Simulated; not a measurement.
**AsGeH7O: search for a transition state**

Aim: find the saddle point of a four-centre ligand exchange that is to form Ge1–As7, O2–H6 and break Ge1–O2, H6–As7, prove it by its vibrations, and relax downhill on both sides to see what it joins.

Program: an electronic-structure code, Gaussian basis. Level of theory: PBE0-D4, def2-SVP first, then def2-TZVP. These are calculated values, not measurements.

152 further runs of the same task are left out: 152 set aside as unsound or not needed.

## Step 1: The starting structure

The guess: 10 atoms, charge 0, spin multiplicity 1.

Atoms are counted from 1 here; the program's logs count them from 0.

Bond lengths: Ge1–O2 2.143 Å, Ge1–H3 1.551 Å, Ge1–H4 1.508 Å, Ge1–H5 1.516 Å, Ge1–As7 2.701 Å, O2–H8 0.967 Å, H6–As7 1.715 Å, As7–H9 1.524 Å, As7–H10 1.506 Å. Angles: O2–Ge1–H3 148.4°, O2–Ge1–H4 99.1°, O2–Ge1–H5 87.0°, O2–Ge1–As7 72.9°, H3–Ge1–H4 106.6°, H3–Ge1–H5 101.3°, H3–Ge1–As7 83.6°, H4–Ge1–H5 109.1°, H4–Ge1–As7 102.5°, H5–Ge1–As7 144.8°, Ge1–O2–H8 141.3°, Ge1–As7–H6 57.3°, Ge1–As7–H9 122.7°, Ge1–As7–H10 101.4°, H6–As7–H9 69.3°, H6–As7–H10 82.5°, H9–As7–H10 90.0°.

As a file:

```
Ge   -0.7353    0.5258   -0.8782
O    -0.0078    0.8952    1.1030
H    -0.4556    0.0035   -2.3120
H    -2.1497    0.1248   -0.5425
H    -0.6812    2.0257   -1.0925
H     0.4543   -0.2954    0.8932
As    0.6823   -1.6497   -0.1340
H    -0.0850    1.5297    1.8288
H     0.8869   -2.0391    1.3250
H     2.0912   -1.1205   -0.1908
```

Distances that are to change: Ge1–As7 2.70 Å, O2–H6 1.29 Å, Ge1–O2 2.14 Å, H6–As7 1.72 Å.

## Step 2: Relaxing the guess with the reacting distances held

hold/in.yaml reads:

```yaml
crystal:
  periodic: [false, false, false]
  atoms:
    - {symbol: Ge, position_ang: [-0.735300, 0.525800, -0.878200]}
    - {symbol: O, position_ang: [-0.007800, 0.895200, 1.103000]}
    - {symbol: H, position_ang: [-0.455600, 0.003500, -2.312000]}
    - {symbol: H, position_ang: [-2.149700, 0.124800, -0.542500]}
    - {symbol: H, position_ang: [-0.681200, 2.025700, -1.092500]}
    - {symbol: H, position_ang: [0.454300, -0.295400, 0.893200]}
    - {symbol: As, position_ang: [0.682300, -1.649700, -0.134000]}
    - {symbol: H, position_ang: [-0.085000, 1.529700, 1.828800]}
    - {symbol: H, position_ang: [0.886900, -2.039100, 1.325000]}
    - {symbol: H, position_ang: [2.091200, -1.120500, -0.190800]}
basis:
  gaussian: {orbitals: def2-SVP}
hamiltonian: {xc: pbe0, dispersion: d4}
relax: {f_tol: 0.04, max_steps: 150, escape_saddle: false, constraints: [{distance: [0, 6]}, {distance: [1, 5]}, {distance: [0, 1]}, {distance: [5, 6]}]}
```

On the command line:

```sh
> dft run in.yaml --threads 8 --pin off --events-out ev --progress --plain --max-ram 19148MiB
```

After this run come: Force constants to start from; Saddle search in the small basis; Saddle search in triple zeta; Checking the order of the point; Relaxing after a step of 0.30 Å one way along the mode; Relaxing after a step of 0.30 Å the other way along the mode.

Q: Predict the outcome of this session. Wanted: imaginary mode; barrier from the start side; barrier from the end side; energy of the step; pairs that change; zero-point energy at the saddle.

As calculated:

```
                       quantity                                                       value
                 imaginary mode                                                   422i cm⁻¹
    barrier from the start side                                                142.1 kJ/mol
      barrier from the end side                                                169.5 kJ/mol
             energy of the step                                                -27.4 kJ/mol
              pairs that change  Ge1–As7 formed, O2–H6 formed, Ge1–O2 broken, H6–As7 broken
zero-point energy at the saddle                                                    1.625 eV
```

What this shows: One imaginary mode, 422i cm⁻¹, makes this a first-order saddle. It joins the planned start and end. At PBE0-D4/def2-TZVP the electronic barrier is 142.1 kJ/mol, about 57 kT at 298 K, and the step runs 27.4 kJ/mol downhill. A step off the saddle overshot and began above it in energy, so the link to its end is likely but not proven.

Run times: 160 of the runs behind this (inputs of 3 to 10 atoms) took 0.1 s to 3.5 min of wall time each (median 1.2 s), on 8 threads of Arm Neoverse V1. For example: PBE0-D4/def2-SVP (5 runs, 10 atoms), 0.8 to 44 s each; PBE0-D4/def2-TZVP relaxation (4 runs, 3 to 7 atoms), 0.4 to 11 s each; PBE0-D4/def2-TZVP vibrational analysis (7 runs, 3 to 10 atoms), 0.5 to 77 s each; PBE0-D4/def2-TZVP (2 runs, 10 atoms), 39 s to 3.5 min each. The times give a sense of scale, and aren't a controlled comparison. The hosts were shared, so the times are rough. The program was a development build.
